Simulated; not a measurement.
# ScH3: one candidate of a structure search, part 3 of 3

The task: take a trial cell of ScH3 to zero force and stress.

DFT PBE, scalar-relativistic, plane waves, PAW. The steps go on from the part before.

**4. Relaxation on the finer mesh**

The end of the coarse run is made exact in the group found at a tolerance of 0.06 Å and reduced to its primitive cell.

File input.yaml:

```yaml
crystal:
  lattice:
    - [7.5473245834, 0.0, 0.0]
    - [-3.7736622917, 6.5361748199, 0.0]
    - [0.0, 0.0, 3.8875354266]
  atoms:
    - { symbol: Sc, position: [0.5, 0.0, 0.0] }
    - { symbol: Sc, position: [0.5, 0.5, 0.0] }
    - { symbol: Sc, position: [0.0, 0.5, 0.0] }
    - { symbol: H, position: [0.5, 0.0, 0.5] }
    - { symbol: H, position: [0.5755995032, 0.7877997516, 0.0] }
    - { symbol: H, position: [0.4244004968, 0.2122002484, 0.0] }
    - { symbol: H, position: [0.2122002484, 0.7877997516, 0.0] }
    - { symbol: H, position: [0.7877997516, 0.2122002484, 0.0] }
    - { symbol: H, position: [0.5, 0.5, 0.5] }
    - { symbol: H, position: [0.2122002484, 0.4244004968, 0.0] }
    - { symbol: H, position: [0.7877997516, 0.5755995032, 0.0] }
    - { symbol: H, position: [0.0, 0.5, 0.5] }
basis:
  ecutwfc: 420
kpoints:
  mp_grid: { grid: [6, 6, 8] }
hamiltonian:
  xc: pbe
scf:
  occupations: { method: gaussian, width: 0.02 }
output:
  forces: true
  stress: true
  eigenvalues: true
relax:
  adjacent_minimum: "off"
  f_tol: 0.01
  max_steps: 80
  cell: { stress_tol: 0.05 }
```

The run is started by

```sh
$ dft run input.yaml --threads 1 --pin off --max-ram 2560MiB --backend cpu --events-out ev --progress --plain --runs-dir out
```

Output:

```text
Warning: RAYON_NUM_THREADS=1 ignored (pool sized by the plan → 1); use --threads N
Engine: dft, aarch64-unknown-linux-gnu
Pseudopotentials: kind: paw
Pseudopotential: Sc, paw, valence charge 11, recommended cutoff 420 eV (normal), Sc.paw
Pseudopotential: H, paw, valence charge 1, recommended cutoff 420 eV (normal), H.paw
Functional definition: PBE
  parameter kappa = 0.804
  parameter beta = 0.06672455060314922
  exchange = pbe_x(kappa = kappa, mu = beta*pi^2/3)
  correlation = pbe_c(beta = beta)
Crystal: 12 atoms, lattice volume = 191.775 Å³
Basis set: ecut = 420 eV, 3721 PW (Γ), exchange–correlation on 108×108×54 points (8 copies of the dense FFT grid, shifted against one another)
Bands: 33, of which v1, the nominal top of the filled ones, is band 21 counted from 1 (20 counted from 0)
Symmetry: 24 space group operations
Space group: P6/mmm (ITA 191), of the structure as read, at distance tolerance 5.8e-5 Å
k-points: 35 of 288
Non-local potential: Sc, projectors of the file, l = 0: 3, l = 1: 2, l = 2: 3, l = 3: 1
Non-local potential: H, projectors of the file, l = 0: 2, l = 1: 1
PAW form: soft (Blöchl's): semilocal exchange-correlation on the pseudo side does not see the compensation charge
PAW one-centre angular grid: Sc, 590 points (default); XC on 64 Gauss nodes
PAW one-centre angular grid: H, 110 points (default); XC on 64 Gauss nodes
Initial density: superposition of atomic densities (neutral atoms: chi_scale 0, normalization atom), corrected by the library's trained network
Initial wavefunctions: pseudopotential atomic-orbital guess
Functional: x = pbe(κ = 0.804, μ = 0.2195149727645171), c = pbe(β = 0.06672455060314922)
SCF iter   1: F=—  HF=-6552.163251 eV  |F-HF|=—  |Δ(HF+E_count)|=         —  Δρ=4.65e-3  dr2=5.79e-2  ethr=1.77e-3  ⟨swp⟩=5.3  Hψ=4634  notcnv=0  defer=5
preconditioner: auto → Resta (q_TF=auto, 2.118 Å⁻¹)  ε∞=6.0  [insulator: Δε(μ)=2.098 eV  Ē_g=5.071 eV  σ=0.020 eV  W_gap=1.00  n_scr=32 (ndim 8)  ℏωp=11.4 eV  f_vac=0.185  D(μ)=0.00/eV (n_scr^D=0)  ε∞_Penn≈6.0  vacuum switching on, ρ_ref=1.9e-3 e/Å³]
SCF iter   2: F=—  HF=-6552.152977 eV  |F-HF|=—  |Δ(HF+E_count)|=   1.03e-2  Δρ=1.66e-3  dr2=8.35e-3  ethr=1.38e-4  ⟨swp⟩=3.0  Hψ=2125  notcnv=0  defer=183
SCF iter   3: F=—  HF=-6552.155775 eV  |F-HF|=—  |Δ(HF+E_count)|=   2.80e-3  Δρ=6.65e-4  dr2=1.95e-3  ethr=1.99e-5  ⟨swp⟩=2.0  Hψ=1510  notcnv=0  defer=183
SCF iter   4: F=—  HF=-6552.155744 eV  |F-HF|=—  |Δ(HF+E_count)|=   3.14e-5  Δρ=1.76e-4  dr2=2.17e-4  ethr=4.64e-6  ⟨swp⟩=2.0  Hψ=1524  notcnv=0  defer=183
SCF iter   5: F=—  HF=-6552.155860 eV  |F-HF|=—  |Δ(HF+E_count)|=   1.16e-4  Δρ=6.09e-5  dr2=1.19e-5  ethr=5.16e-7  ⟨swp⟩=2.0  Hψ=1292  notcnv=0  defer=183
SCF iter   6: F=—  HF=-6552.155903 eV  |F-HF|=—  |Δ(HF+E_count)|=   4.34e-5  Δρ=1.16e-5  dr2=4.56e-7  ethr=2.83e-8  ⟨swp⟩=2.0  Hψ=1287  notcnv=0  defer=183
SCF iter   7: F=-6552.155904 eV  HF=-6552.155904 eV  |F-HF|=1.27e-8  |Δ(HF+E_count)|=   4.09e-7  Δρ=2.78e-6  dr2=3.20e-8  ethr=2.38e-10  ⟨swp⟩=9.1  Hψ=4866  notcnv=0
SCF 1 converged in 7 iterations: F = -6552.155904 eV  dr2 = 3.20e-8
relax step   1: F+E_penalty+E_count = -6552.15590360 eV  Δ(F+E_penalty+E_count) = +0.000e0 eV  max|allowed force component| = 3.840e-3 eV/Å  Δτ_max = 0.0000 Å  P = +0.001 GPa  Ω = 191.775 Å³  (7 SCF iters, dr2 threshold 1.00e-7 eV, accepted)
Initial density: handed on by an earlier stage of this run
Initial wavefunctions: pseudopotential atomic-orbital guess (no wavefunctions were taken with the density)
iter 1 solved again at ethr=1.24e-7 eV; its pass at ethr=3.10e-3 eV (dr2=5.21e-5 eV) is discarded
SCF iter   1: F=—  HF=-6552.155866 eV  |F-HF|=—  |Δ(HF+E_count)|=         —  Δρ=3.70e-6  dr2=3.63e-8  ethr=1.24e-7  ⟨swp⟩=3.1  Hψ=7242  notcnv=0
preconditioner: auto → Resta (q_TF=auto, 2.118 Å⁻¹)  ε∞=5.8  [insulator: Δε(μ)=2.181 eV  Ē_g=5.193 eV  σ=0.020 eV  W_gap=1.00  n_scr=32 (ndim 8)  ℏωp=11.4 eV  f_vac=0.188  D(μ)=0.00/eV (n_scr^D=0)  ε∞_Penn≈5.8]
SCF iter   2: F=—  HF=-6552.155904 eV  |F-HF|=—  |Δ(HF+E_count)|=   3.74e-5  Δρ=2.30e-6  dr2=2.08e-8  ethr=8.63e-11  ⟨swp⟩=2.7  Hψ=1988  notcnv=0
SCF iter   3: F=—  HF=-6552.155904 eV  |F-HF|=—  |Δ(HF+E_count)|=   6.50e-9  Δρ=1.17e-6  dr2=7.79e-9  ethr=4.96e-11  ⟨swp⟩=2.2  Hψ=1407  notcnv=0
SCF iter   4: F=—  HF=-6552.155904 eV  |F-HF|=—  |Δ(HF+E_count)|=   1.78e-9  Δρ=7.51e-7  dr2=7.76e-10  ethr=1.85e-11  ⟨swp⟩=2.0  Hψ=1470  notcnv=0
SCF iter   5: F=—  HF=-6552.155904 eV  |F-HF|=—  |Δ(HF+E_count)|=  8.53e-10  Δρ=5.18e-7  dr2=3.51e-10  ethr=1.85e-12  ⟨swp⟩=2.0  Hψ=1450  notcnv=0
SCF iter   6: F=-6552.155904 eV  HF=-6552.155904 eV  |F-HF|=1.64e-11  |Δ(HF+E_count)|=  2.99e-10  Δρ=1.35e-7  dr2=2.77e-11  ethr=1.00e-12  ⟨swp⟩=2.6  Hψ=3522  notcnv=0
SCF 2 converged in 6 iterations: F = -6552.155904 eV  dr2 = 2.77e-11
relax step   2: F+E_penalty+E_count = -6552.15590361 eV  Δ(F+E_penalty+E_count) = -7.185e-9 eV  max|allowed force component| = 3.843e-3 eV/Å  Δτ_max = 0.0000 Å  P = +0.001 GPa  Ω = 191.775 Å³  stress off target by 6.16e-3 GPa  SCF on the basis re-selected at this cell (its energy is not comparable with the rows above)  (6 SCF iters)
basis re-selected at this cell: Δ(F+E_penalty+E_count) = -7.185e-9 eV, ΔP = -0.000 GPa vs the last step (what re-selecting the basis moved, of the pressure what is left beyond the Pulay correction that the steps carried, after the strain that the cell walked since its last selection, with what the two solves' SCF thresholds leave and, on support functions, any second-order correction that the steps lacked; it is no measure of the basis error at this ecutwfc). This SCF's stress stands 6.16e-3 GPa from its target on what of the cell is left free (relax.cell.stress_tol is 5.00e-2 GPa) and its largest allowed force component is 3.84e-3 eV/Å (relax.f_tol is 1.00e-2 eV/Å): within both
SCF converged after 6 iterations
Free energy (F): -6552.155904 eV
Harris-Foulkes:  -6552.155904 eV  (|F-HF|=1.64e-11)
Internal energy: -6552.155904 eV  (E = F + TS)
E sigma→0 (E₀):  -6552.155904 eV
Fermi energy:    0.644182 eV
--- Per-component energies (eV) ---
  E_band       = -814.408960
  E_kinetic    = 901.541981
  E_local      = -4205.854313  (includes V_loc(G=0)·N_el)
  E_nonlocal   = 250.429318
  E_hartree    = 1538.917144
  E_xc         = -394.067036
  E_vxc        = -491.556393  (∫ρ·V_xc dr)
  E_paw        = -2866.589999  (= ΣΔE_a)
  E_vpaw       = -346.792127  (= ΣTr[D̂ρ^β])
  E_aug_tail   = -0.011590  (compensation charges beyond the density's cutoff)
  E_ewald      = -1776.521410
  E_smearing   = -0.000000  (= −TS)
  E_closure    = 0.000000  (closes the sum)
  Σ components = -6552.155904   (vs F -6552.155904, Δ=0.00e0)
--- Forces (eV/Å), atoms counted from 1 ---
  atom   1  Sc     0.00000000     0.00000000     0.00000000
  atom   2  Sc     0.00000000     0.00000000     0.00000000
  atom   3  Sc     0.00000000     0.00000000     0.00000000
  atom   4  H     -0.00000000     0.00000000     0.00000000
  atom   5  H      0.00332773     0.00192126     0.00000000
  atom   6  H     -0.00332773    -0.00192126     0.00000000
  atom   7  H     -0.00332773     0.00192126     0.00000000
  atom   8  H      0.00332773    -0.00192126     0.00000000
  atom   9  H      0.00000000     0.00000000     0.00000000
  atom  10  H      0.00000000    -0.00384253     0.00000000
  atom  11  H      0.00000000     0.00384253     0.00000000
  atom  12  H     -0.00000000     0.00000000     0.00000000
  max |Σ_I F_I| component: 8.67e-19 eV/Å
--- Stress (GPa, compression-positive) ---
        0.004233       0.000000       0.000000
        0.000000       0.004233       0.000000
        0.000000       0.000000      -0.006157
  P = ⅓ Tr σ = 0.0008 GPa (0.008 kbar)
--- Band table (eV; the first three rows and the last of 35) ---
  k-point 0: bands = ["-48.6917", "-48.6861", "-48.6861", "-27.2990", "-27.2990", "-27.2946", "-27.2519", "-27.2433", "-27.2380", "-27.2380", "-27.2154", "-27.2154", "-4.3212", "-2.8219", "-2.8219", "-1.9093", "-1.7641", "-1.7641", "-1.3630", "-0.9059", "-0.9059", "1.9953", "3.0973", "3.3524", "3.3524", "3.4512", "3.4512", "3.6339", "3.7895", "3.8752", "3.8752", "4.4896", "4.4896"]
  k-point 1: bands = ["-48.6913", "-48.6857", "-48.6857", "-27.2986", "-27.2986", "-27.2941", "-27.2516", "-27.2515", "-27.2462", "-27.2462", "-27.2151", "-27.2151", "-4.1869", "-2.6683", "-2.6683", "-1.8433", "-1.6930", "-1.6930", "-1.3024", "-0.8506", "-0.8506", "2.0374", "2.8906", "3.1985", "3.1985", "3.4619", "3.4619", "3.6376", "3.6997", "3.7964", "3.7964", "4.4676", "4.4676"]
  k-point 2: bands = ["-48.6903", "-48.6848", "-48.6848", "-27.2975", "-27.2975", "-27.2929", "-27.2716", "-27.2658", "-27.2658", "-27.2506", "-27.2142", "-27.2142", "-3.8387", "-2.3272", "-2.3272", "-1.6716", "-1.4213", "-1.4213", "-1.1380", "-0.7032", "-0.7032", "2.1426", "2.4124", "2.8279", "2.8279", "3.4859", "3.4859", "3.5014", "3.6201", "3.6201", "3.6465", "4.3591", "4.3591"]
  k-point 34: bands = ["-48.6862", "-48.6862", "-48.6834", "-27.2965", "-27.2965", "-27.2933", "-27.2875", "-27.2765", "-27.2765", "-27.2486", "-27.2486", "-27.2217", "-2.5144", "-2.5144", "-1.4819", "-1.3258", "-1.0428", "-1.0428", "-0.9929", "-0.9929", "-0.5952", "2.3955", "2.3955", "2.4554", "2.9166", "2.9166", "2.9707", "2.9707", "3.1896", "3.6460", "3.7887", "3.8846", "3.8846"]
--- Relaxed structure (1 steps of the walk, 1 accepted, 1 SCFs on fresh bases) ---
  F+E_penalty+E_count = -6552.15590361 eV   max|allowed force component| = 3.843e-3 eV/Å   (the final SCF, on the basis selected at the relaxed cell)
  cell:  # Å, volume = 191.7746 Å³
    - [7.5473245834397185, 0.0, 0.0]
    - [-3.7736622917198592, 6.536174819865603, 0.0]
    - [0.0, 0.0, 3.8875354266]
  atoms:
    - { symbol: Sc, position: [0.5, 0.0, 0.0] }
    - { symbol: Sc, position: [0.5, 0.49999999999999994, 0.0] }
    - { symbol: Sc, position: [-2.7755575615628914e-17, 0.49999999999999994, 0.0] }
    - { symbol: H, position: [0.5, 0.0, 0.49999999999999994] }
    - { symbol: H, position: [0.5755995031999999, 0.7877997515999999, 0.0] }
    - { symbol: H, position: [0.4244004968, 0.21220024839999999, 0.0] }
    - { symbol: H, position: [0.21220024839999999, 0.7877997515999999, 0.0] }
    - { symbol: H, position: [0.7877997516, 0.21220024839999999, 0.0] }
    - { symbol: H, position: [0.5, 0.49999999999999994, 0.49999999999999994] }
    - { symbol: H, position: [0.21220024839999999, 0.42440049679999997, 0.0] }
    - { symbol: H, position: [0.7877997515999999, 0.5755995032, 0.0] }
    - { symbol: H, position: [-2.7755575615628914e-17, 0.49999999999999994, 0.49999999999999994] }
```

It took 52 s on 1 thread of Arm Neoverse N1, shared host; peak memory 0.5 GiB.

Step by step:

```csv
step,energy from step 1 (eV/cell),largest force component (eV/Å),pressure (GPa),volume (Å³)
1,0.0000,0.0038,0.00,191.77
2,0.0000,0.0038,0.00,191.77
```

Step 1 is the start. Step 2 repeats the geometry before it on a plane-wave basis chosen anew for that cell, so its energy need not be comparable with the rows above.

|  | before | after | change |
| --- | --- | --- | --- |
| a (Å) | 7.547 | 7.547 | 0.0 % |
| b (Å) | 7.547 | 7.547 | 0.0 % |
| c (Å) | 3.888 | 3.888 | 0.0 % |
| volume (Å³/atom) | 15.98 | 15.98 | 0.0 % |
| shortest distance (Å) | 1.944 | 1.944 | 0.0 % |
| space group (0.01 Å) | P6/mmm | P6/mmm | same |

Forces and stress were held to the start's 24 operations: a distortion of lower symmetry was not tested.

**5. Summary of results**

What follows sums up all 3 parts. Changes of volume or cell count from the first structure of part 1.

| quantity | value |
| --- | --- |
| symmetry at the end (tolerance 0.02 Å) | space group P6/mmm (No. 191) |
| conventional cell | a = 7.547 Å, b = 7.547 Å, c = 3.888 Å, α = 90.00°, β = 90.00°, γ = 120.00° |
| volume | 15.98 Å³/atom |
| energy over the elements (uncorrected; H, N, O, F and Cl as molecules) | -0.16 eV/atom |
| gap on the mesh | 2.18 eV |

**Reading.** The space group P6/mmm (No. 191) is kept, and the volume per atom shrinks by 34.6 % from the first guess. It lies below the elements, which doesn't yet make it stable: competing phases were not computed in this session. No finished test with a distortion of lower symmetry is shown, so the end may be a saddle point.
